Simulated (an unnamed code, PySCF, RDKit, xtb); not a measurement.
# Isomers of C5H6BF3, a sample narrowed down, part 2 of 2

A sample of isomers of C5H6BF3 is drawn. Aim: find which of them has the lowest free energy at 298.15 K, then its properties. The sample is small against all isomers, and the most stable one of this formula need not be in it.

xtb, the unnamed code and PySCF; isolated molecules. Earlier steps stand in the parts before.

## 12. The ranking

Energies in kcal/mol from c205a; G adds the thermal terms to the CCSD(T)/def2-SVP + MP2/def2-TZVPP - MP2/def2-SVP energy. The columns left of the relaxed level are at the tight-binding geometries.

| label | SMILES | spin | GFN2-xTB | HF/STO-3G | r2SCAN-D4/def2-SVP | r2SCAN-D4/def2-SVP, relaxed | HF/def2-SVP | MP2/def2-SVP | CCSD(T)/def2-SVP + MP2/def2-TZVPP - MP2/def2-SVP | G | share at equilibrium | T1 |
| --- | --- | --- | --- | --- | --- | --- | --- | --- | --- | --- | --- | --- |
| c205a | FB(F)C1=CC[C@H](F)C1 | singlet | 0.0 | 0.0 | 0.0 | 0.0 | 0.0 | 0.0 | 0.0 | 0.0 | 100.0 % | 0.012 |
| c784a | FB(F)[C@@H]1C=C[C@@H](F)C1 | singlet | 7.3 | 7.2 | 6.7 | 6.6 | 7.7 | 5.8 | 6.0 | 6.0 | < 0.1 % | 0.012 |
| c704a | C=C(C)/C(=C\F)B(F)F | singlet | 28.0 | 41.6 | 16.7 | 16.8 | 19.4 | 18.6 | 18.0 | 15.7 | < 0.1 % | 0.013 |

Lowest found: c205a, `FB(F)C1=CC[C@H](F)C1`, a singlet. Bond lengths: C1–C2 1.353 Å, C2–C3 1.501 Å, C3–C4 1.534 Å, C1–C5 1.516 Å, C4–C5 1.533 Å, C1–B6 1.540 Å, B6–F7 1.328 Å, B6–F8 1.328 Å, C4–F9 1.392 Å, C2–H10 1.095 Å, C3–H11 1.107 Å, C3–H12 1.103 Å, C4–H13 1.103 Å, C5–H14 1.102 Å, C5–H15 1.106 Å. Some angles: C1–C2–C3 112.2°, C2–C1–C5 109.8°, C2–C1–B6 124.1°, C5–C1–B6 126.0°, C2–C3–C4 103.2°, C3–C4–C5 105.1°, C3–C4–F9 108.1°, C5–C4–F9 108.5°, C1–C5–C4 103.8°, C1–B6–F7 121.7°.

```xyz
15

C    -1.2449   -0.2678   -1.1666
C     0.0278   -0.4101   -1.6034
C     1.0143   -0.4524   -0.4731
C     0.1281   -0.6912    0.7554
C    -1.2625   -0.1924    0.3471
B    -2.4705   -0.1627   -2.0937
F    -2.3558   -0.2418   -3.4141
F    -3.6933    0.0136   -1.6075
F     0.0570   -2.0638    0.9760
H     0.3176   -0.4617   -2.6578
H     1.5604    0.5081   -0.3994
H     1.7770   -1.2438   -0.5655
H     0.5150   -0.2318    1.6807
H    -2.0441   -0.8094    0.8196
H    -1.4290    0.8473    0.6859
```

## 13. Density, orbitals and dipole (PBE0/def2-SVPD)

input.yaml

```yaml
crystal:
  periodic: [false, false, false]
  atoms:
    - symbol: C
      position_ang: [-1.244880, -0.267781, -1.166632]
    - symbol: C
      position_ang: [0.027805, -0.410059, -1.603438]
    - symbol: C
      position_ang: [1.014318, -0.452396, -0.473149]
    - symbol: C
      position_ang: [0.128116, -0.691226, 0.755447]
    - symbol: C
      position_ang: [-1.262516, -0.192378, 0.347142]
    - symbol: B
      position_ang: [-2.470516, -0.162682, -2.093652]
    - symbol: F
      position_ang: [-2.355811, -0.241839, -3.414136]
    - symbol: F
      position_ang: [-3.693336, 0.013561, -1.607459]
    - symbol: F
      position_ang: [0.057019, -2.063815, 0.975969]
    - symbol: H
      position_ang: [0.317584, -0.461684, -2.657794]
    - symbol: H
      position_ang: [1.560352, 0.508146, -0.399358]
    - symbol: H
      position_ang: [1.776959, -1.243765, -0.565504]
    - symbol: H
      position_ang: [0.515010, -0.231767, 1.680736]
    - symbol: H
      position_ang: [-2.044051, -0.809402, 0.819596]
    - symbol: H
      position_ang: [-1.428957, 0.847289, 0.685926]
basis:
  gaussian: {orbitals: def2-SVPD}
hamiltonian: {xc: pbe0}
output: {forces: true, orbitals: {seedname: orbitals}}
```

The run is started by

```console
$ dft run input.yaml --threads 4 --pin off --max-ram 7830MiB --events-out events.jsonl --progress --plain --runs-dir runs
```

Log, cut to the lines that bear on the results:

```text
Warning: RAYON_NUM_THREADS=4 ignored (pool sized by the plan → 4); use --threads N
Functional definition: PBE0
  name "PBE0"
[...]
1943 factors; their error is unknown
[...]
mean field -14088.32199669 eV, -517.7362839709 hartree, gradient 2.0e-5 eV, S^2 0.000000; 0 other end points of the search recorded, 0 dependent functions left out
[...]
reference -14088.32204122 eV, -517.7362856071 hartree; 34, 34 occupied and 203, 203 virtual orbitals, 1943 factors
[...]
Atom 10 at     1.560352     0.508146    -0.399358 Å, force    -0.059263    -0.084692     0.011286 eV/Å
Atom 11 at     1.776959    -1.243765    -0.565504 Å, force    -0.077716     0.074138    -0.017800 eV/Å
Atom 12 at     0.515010    -0.231767     1.680736 Å, force    -0.052416    -0.108341    -0.101050 eV/Å
Atom 13 at    -2.044051    -0.809402     0.819596 Å, force     0.066191     0.062224    -0.055709 eV/Å
Atom 14 at    -1.428957     0.847289     0.685926 Å, force     0.032292    -0.101077    -0.013758 eV/Å
Dipole moment:     0.461258     0.346328     0.166933 e Å
```

Wall time 7.8 s (4 threads of Arm Neoverse V1, shared host); peak memory 0.86 GiB.

## 14. Electronic excitations (TD-PBE0/def2-SVPD)

An in-house driver calls PySCF's response routines at TD-PBE0/def2-SVPD; it has no typed input.

Log:

```text
coarse grid: 13496 points
cycle   1  E = -517.5749819659  dE =  1.100e+00  |g| = 7.050e-01  |ddm| = 6.791e+00
cycle   2  E = -517.5065266073  dE =  6.846e-02  |g| = 9.865e-01  |ddm| = 2.019e+00
cycle   3  E = -517.6658337531  dE = -1.593e-01  |g| = 7.020e-02  |ddm| = 9.946e-01
cycle   4  E = -517.6665965340  dE = -7.628e-04  |g| = 3.613e-02  |ddm| = 1.651e-01
cycle   5  E = -517.6668904256  dE = -2.939e-04  |g| = 5.655e-03  |ddm| = 8.581e-02
cycle   6  E = -517.6668952187  dE = -4.793e-06  |g| = 2.505e-03  |ddm| = 1.419e-02
final grid: 134296 points
cycle   7  E = -517.7363116475  dE = -5.481e-05  |g| = 9.400e-03  |ddm| = 1.659e-01
cycle   8  E = -517.7362908268  dE =  2.082e-05  |g| = 1.395e-02  |ddm| = 3.598e-02
cycle   9  E = -517.7363303872  dE = -3.956e-05  |g| = 1.282e-03  |ddm| = 2.216e-02
cycle  10  E = -517.7363307466  dE = -3.594e-07  |g| = 4.379e-04  |ddm| = 2.804e-03
cycle  11  E = -517.7363307916  dE = -4.503e-08  |g| = 1.414e-04  |ddm| = 1.082e-03
cycle  12  E = -517.7363307955  dE = -3.893e-09  |g| = 4.168e-05  |ddm| = 2.561e-04
cycle  13  E = -517.7363307959  dE = -3.604e-10  |g| = 4.857e-06  |ddm| = 1.201e-04
converged SCF energy = -517.7363307959

Static polarisability (au): isotropic 70.653, principal 54.819 71.150 85.990

Singlet excitations
state   eV       nm        f      main configurations
  1   5.9220    209.4   0.28013   H->L 0.97
  2   6.6707    185.9   0.00239   H-1->L 0.84, H-3->L 0.12
  3   6.9705    177.9   0.00154   H-2->L 0.94
  4   7.0700    175.4   0.00415   H->L+1 0.97
  5   7.2270    171.6   0.00226   H-3->L 0.86, H-1->L 0.11
  6   7.7048    160.9   0.00028   H-4->L 0.94
  7   7.8285    158.4   0.03467   H->L+2 0.98
  8   8.0932    153.2   0.01112   H->L+3 0.97

Triplet excitations (Tamm-Dancoff, eV): 3.5540 6.1557 6.8573
```

The roots found:

| excited state | energy (eV) | strength |
| --- | --- | --- |
| 1 | 5.922 | 0.2801 |
| 2 | 6.671 | 0.0024 |
| 3 | 6.971 | 0.0015 |
| 4 | 7.070 | 0.0042 |
| 5 | 7.227 | 0.0023 |
| 6 | 7.705 | 0.0003 |
| 7 | 7.829 | 0.0347 |
| 8 | 8.093 | 0.0111 |

## 15. NMR shieldings (GIAO PBE0/pcSseg-1)

An in-house driver calls PySCF's response routines at GIAO PBE0/pcSseg-1; it has no typed input.

Log:

```text
coarse grid: 13496 points
cycle   1  E = -517.8766416193  dE =  1.171e+00  |g| = 7.639e-01  |ddm| = 3.456e+00
cycle   2  E = -517.8081384538  dE =  6.850e-02  |g| = 1.061e+00  |ddm| = 1.074e+00
cycle   3  E = -517.9748588509  dE = -1.667e-01  |g| = 6.611e-02  |ddm| = 6.177e-01
cycle   4  E = -517.9755251620  dE = -6.663e-04  |g| = 3.731e-02  |ddm| = 7.791e-02
cycle   5  E = -517.9758347881  dE = -3.096e-04  |g| = 5.029e-03  |ddm| = 3.370e-02
cycle   6  E = -517.9758385223  dE = -3.734e-06  |g| = 2.164e-03  |ddm| = 4.574e-03
final grid: 134296 points
cycle   7  E = -518.0441795563  dE = -6.446e-05  |g| = 9.351e-03  |ddm| = 3.034e-02
cycle   8  E = -518.0441641356  dE =  1.542e-05  |g| = 1.322e-02  |ddm| = 1.490e-02
cycle   9  E = -518.0441969672  dE = -3.283e-05  |g| = 1.144e-03  |ddm| = 8.776e-03
cycle  10  E = -518.0441971929  dE = -2.257e-07  |g| = 4.585e-04  |ddm| = 1.286e-03
cycle  11  E = -518.0441972392  dE = -4.629e-08  |g| = 1.505e-04  |ddm| = 4.628e-04
cycle  12  E = -518.0441972438  dE = -4.655e-09  |g| = 4.234e-05  |ddm| = 1.359e-04
cycle  13  E = -518.0441972442  dE = -3.649e-10  |g| = 4.653e-06  |ddm| = 4.063e-05
converged SCF energy = -518.0441972442

GIAO shielding tensors (ppm)
atom      isotropic    diamagn.    paramagn.     s11        s22        s33       span
  0 C       45.244     258.826    -213.581    -61.117     50.036    146.814    207.932
  1 C       16.508     255.508    -239.000   -110.919     23.053    137.391    248.311
  2 C      137.106     249.019    -111.913    122.115    133.874    155.328     33.213
  3 C       88.611     243.489    -154.878     59.315     77.514    129.004     69.689
  4 C      139.391     248.189    -108.798    122.770    135.620    159.783     37.013
  5 B       77.440     195.981    -118.541     67.120     79.294     85.906     18.786
  6 F      262.405     466.460    -204.055    101.611    313.570    372.033    270.422
  7 F      255.476     466.888    -211.412     97.324    300.036    369.069    271.746
  8 F      360.221     473.335    -113.114    273.286    399.753    407.625    134.339
  9 H       23.886      30.839      -6.953     21.868     22.919     26.872      5.004
 10 H       28.623      29.989      -1.367     25.014     26.414     34.440      9.426
 11 H       28.355      29.209      -0.854     24.628     26.932     33.505      8.876
 12 H       26.141      29.901      -3.760     23.230     25.386     29.808      6.578
 13 H       28.310      29.672      -1.361     24.159     27.977     32.794      8.636
 14 H       28.700      30.338      -1.638     24.691     27.314     34.096      9.405
```

Isotropic shieldings, averaged over atoms that the bond graph makes equivalent (absolute, not shifts):

| atoms | shielding (ppm) |
| --- | --- |
| C1 | 45.2 |
| C2 | 16.5 |
| C3 | 137.1 |
| C4 | 88.6 |
| C5 | 139.4 |
| B6 | 77.4 |
| F7, F8 | 258.9 |
| F9 | 360.2 |
| H10 | 23.89 |
| H11, H12 | 28.49 |
| H13 | 26.14 |
| H14, H15 | 28.51 |

## 16. The cation at the same geometry (PBE0/def2-SVPD)

input.yaml

```yaml
basis:
  gaussian:
    orbitals: def2-SVPD
crystal:
  periodic: [false, false, false]
  atoms:
    - {symbol: C, position_ang: [-1.244880, -0.267781, -1.166632]}
    - {symbol: C, position_ang: [0.027805, -0.410059, -1.603438]}
    - {symbol: C, position_ang: [1.014318, -0.452396, -0.473149]}
    - {symbol: C, position_ang: [0.128116, -0.691226, 0.755447]}
    - {symbol: C, position_ang: [-1.262516, -0.192378, 0.347142]}
    - {symbol: B, position_ang: [-2.470516, -0.162682, -2.093652]}
    - {symbol: F, position_ang: [-2.355811, -0.241839, -3.414136]}
    - {symbol: F, position_ang: [-3.693336, 0.013561, -1.607459]}
    - {symbol: F, position_ang: [0.057019, -2.063815, 0.975969]}
    - {symbol: H, position_ang: [0.317584, -0.461684, -2.657794]}
    - {symbol: H, position_ang: [1.560352, 0.508146, -0.399358]}
    - {symbol: H, position_ang: [1.776959, -1.243765, -0.565504]}
    - {symbol: H, position_ang: [0.515010, -0.231767, 1.680736]}
    - {symbol: H, position_ang: [-2.044051, -0.809402, 0.819596]}
    - {symbol: H, position_ang: [-1.428957, 0.847289, 0.685926]}
hamiltonian:
  xc: {name: PBE0}
magnetization:
  spin_polarized: true
  initial_magnetization: 1
total_charge: 1
```

The run is started by

```console
$ dft run input.yaml --threads 4 --pin off --max-ram 7830MiB --events-out events.jsonl --progress --plain --runs-dir runs
```

Log, cut to the lines that bear on the results:

```text
Warning: RAYON_NUM_THREADS=4 ignored (pool sized by the plan → 4); use --threads N
Functional definition: PBE0
  name "PBE0"
[...]
1943 factors; their error is unknown
[...]
mean field -14078.44064557 eV, -517.3731510148 hartree, gradient 7.5e-5 eV, S^2 0.752679; 0 other end points of the search recorded, 0 dependent functions left out
reference -14078.44069060 eV, -517.3731526697 hartree; 34, 33 occupied and 203, 204 virtual orbitals, 1943 factors
Total energy: -14078.44069060 eV, -517.3731526697 hartree
```

It took 9.6 s on 4 threads of Arm Neoverse V1, shared host; peak memory 1.1 GiB.

Difference from the parent: 9.88 eV.

## 17. The anion at the same geometry (PBE0/def2-SVPD)

input.yaml

```yaml
basis:
  gaussian:
    orbitals: def2-SVPD
crystal:
  periodic: [false, false, false]
  atoms:
    - symbol: C
      position_ang: [-1.244880, -0.267781, -1.166632]
    - symbol: C
      position_ang: [0.027805, -0.410059, -1.603438]
    - symbol: C
      position_ang: [1.014318, -0.452396, -0.473149]
    - symbol: C
      position_ang: [0.128116, -0.691226, 0.755447]
    - symbol: C
      position_ang: [-1.262516, -0.192378, 0.347142]
    - symbol: B
      position_ang: [-2.470516, -0.162682, -2.093652]
    - symbol: F
      position_ang: [-2.355811, -0.241839, -3.414136]
    - symbol: F
      position_ang: [-3.693336, 0.013561, -1.607459]
    - symbol: F
      position_ang: [0.057019, -2.063815, 0.975969]
    - symbol: H
      position_ang: [0.317584, -0.461684, -2.657794]
    - symbol: H
      position_ang: [1.560352, 0.508146, -0.399358]
    - symbol: H
      position_ang: [1.776959, -1.243765, -0.565504]
    - symbol: H
      position_ang: [0.515010, -0.231767, 1.680736]
    - symbol: H
      position_ang: [-2.044051, -0.809402, 0.819596]
    - symbol: H
      position_ang: [-1.428957, 0.847289, 0.685926]
hamiltonian:
  xc: {name: PBE0}
total_charge: -1
scf:
  lower_state_search: off
magnetization:
  spin_polarized: true
  initial_magnetization: 1
```

The run is started by

```console
$ dft run input.yaml --threads 4 --pin off --max-ram 7830MiB --events-out events.jsonl --progress --plain --runs-dir runs
```

Log, cut to the lines that bear on the results:

```text
Warning: RAYON_NUM_THREADS=4 ignored (pool sized by the plan → 4); use --threads N
Functional definition: PBE0
  name "PBE0"
[...]
1943 factors; their error is unknown
[...]
mean field -14087.94877273 eV, -517.7225682430 hartree, gradient 3.9e-6 eV, S^2 0.758664; 0 other end points of the search recorded, 0 dependent functions left out
reference -14087.94881639 eV, -517.7225698478 hartree; 35, 34 occupied and 202, 203 virtual orbitals, 1943 factors
Total energy: -14087.94881639 eV, -517.7225698478 hartree
Checks for a lower state left out: stability, starts, cluster_reference, orbital_swaps, neighbouring_geometries, increment
```

Run time: 8.1 s. Hardware: 4 threads of Arm Neoverse V1, shared host; peak memory 0.95 GiB.

Parent less the species with the added electron: -0.37 eV. The extra electron isn't bound at this geometry, so the number measures the basis, not the molecule.

## 18. The triplet at the same geometry (PBE0/def2-SVPD)

input.yaml: that of step 17 with these lines changed.

```diff
@@ -1,4 +1 @@
-basis:
-  gaussian:
-    orbitals: def2-SVPD
 crystal:
@@ -36,9 +33,5 @@
       position_ang: [-1.428957, 0.847289, 0.685926]
-hamiltonian:
-  xc: {name: PBE0}
-total_charge: -1
-scf:
-  lower_state_search: off
-magnetization:
-  spin_polarized: true
-  initial_magnetization: 1
+basis:
+  gaussian: {orbitals: def2-SVPD}
+magnetization: {spin_polarized: true, initial_magnetization: 2}
+hamiltonian: {xc: {name: PBE0}}
```

The run is started by

```console
$ dft run input.yaml --threads 4 --pin off --max-ram 7830MiB --events-out events.jsonl --progress --plain --runs-dir runs
```

Log, cut to the lines that bear on the results:

```text
Warning: RAYON_NUM_THREADS=4 ignored (pool sized by the plan → 4); use --threads N
Functional definition: PBE0
  name "PBE0"
[...]
1943 factors; their error is unknown
[...]
mean field -14084.80143170 eV, -517.6069055936 hartree, gradient 5.3e-5 eV, S^2 2.007143; 0 other end points of the search recorded, 0 dependent functions left out
reference -14084.80147621 eV, -517.6069072294 hartree; 35, 33 occupied and 202, 204 virtual orbitals, 1943 factors
Total energy: -14084.80147621 eV, -517.6069072294 hartree
```

Wall time 9.6 s (4 threads of Arm Neoverse V1, shared host); peak memory 1.1 GiB.

It lies 3.52 eV above the singlet.

## 19. Results

This closing draws on all 2 parts.

```
                                           quantity                                                                    value
                             lowest structure found                                            FB(F)C1=CC[C@H](F)C1, singlet
                                      next finalist            FB(F)[C@@H]1C=C[C@@H](F)C1, singlet, 6.0 kcal/mol higher in G
          share at equilibrium, among the finalists                                                                  100.0 %
                                             funnel  22 starts, 19 minima at GFN2-xTB, 8 screening runs, 3 relaxed, 3 ranked
                     dipole moment (PBE0/def2-SVPD)                                                                   2.88 D
                       HOMO energy (PBE0/def2-SVPD)                                                                 -7.87 eV
                       LUMO energy (PBE0/def2-SVPD)                                                                 -1.48 eV
                     HOMO–LUMO gap (PBE0/def2-SVPD)                                                                  6.39 eV
              lowest excitation (TD-PBE0/def2-SVPD)                                                      5.92 eV (f = 0.280)
lowest triplet excitation, same level, Tamm-Dancoff                                                                  3.55 eV
                         vertical ionisation energy                                                                  9.88 eV
                         vertical electron affinity                       -0.37 eV (unbound: the value depends on the basis)
                      vertical triplet less singlet                                                                 +3.52 eV
```

The lowest structure found is `FB(F)C1=CC[C@H](F)C1`. Among the finalists first place is clear (6.0 kcal/mol); structures outside the list aren't covered. GFN2-xTB, HF/STO-3G, r2SCAN-D4/def2-SVP, r2SCAN-D4/def2-SVP, relaxed, HF/def2-SVP and MP2/def2-SVP already put its bonding pattern lowest among the structures in one piece. One minimum inside the window was never screened. Lowest found is not proven lowest: the search is finite, and each finalist counts with one conformer. Only 9 drawn patterns were tried, so whole families of isomers are missing, and the result ranks this sample alone. The lowest isomer need not be the one that is made and kept in a bottle, which depends on barriers.
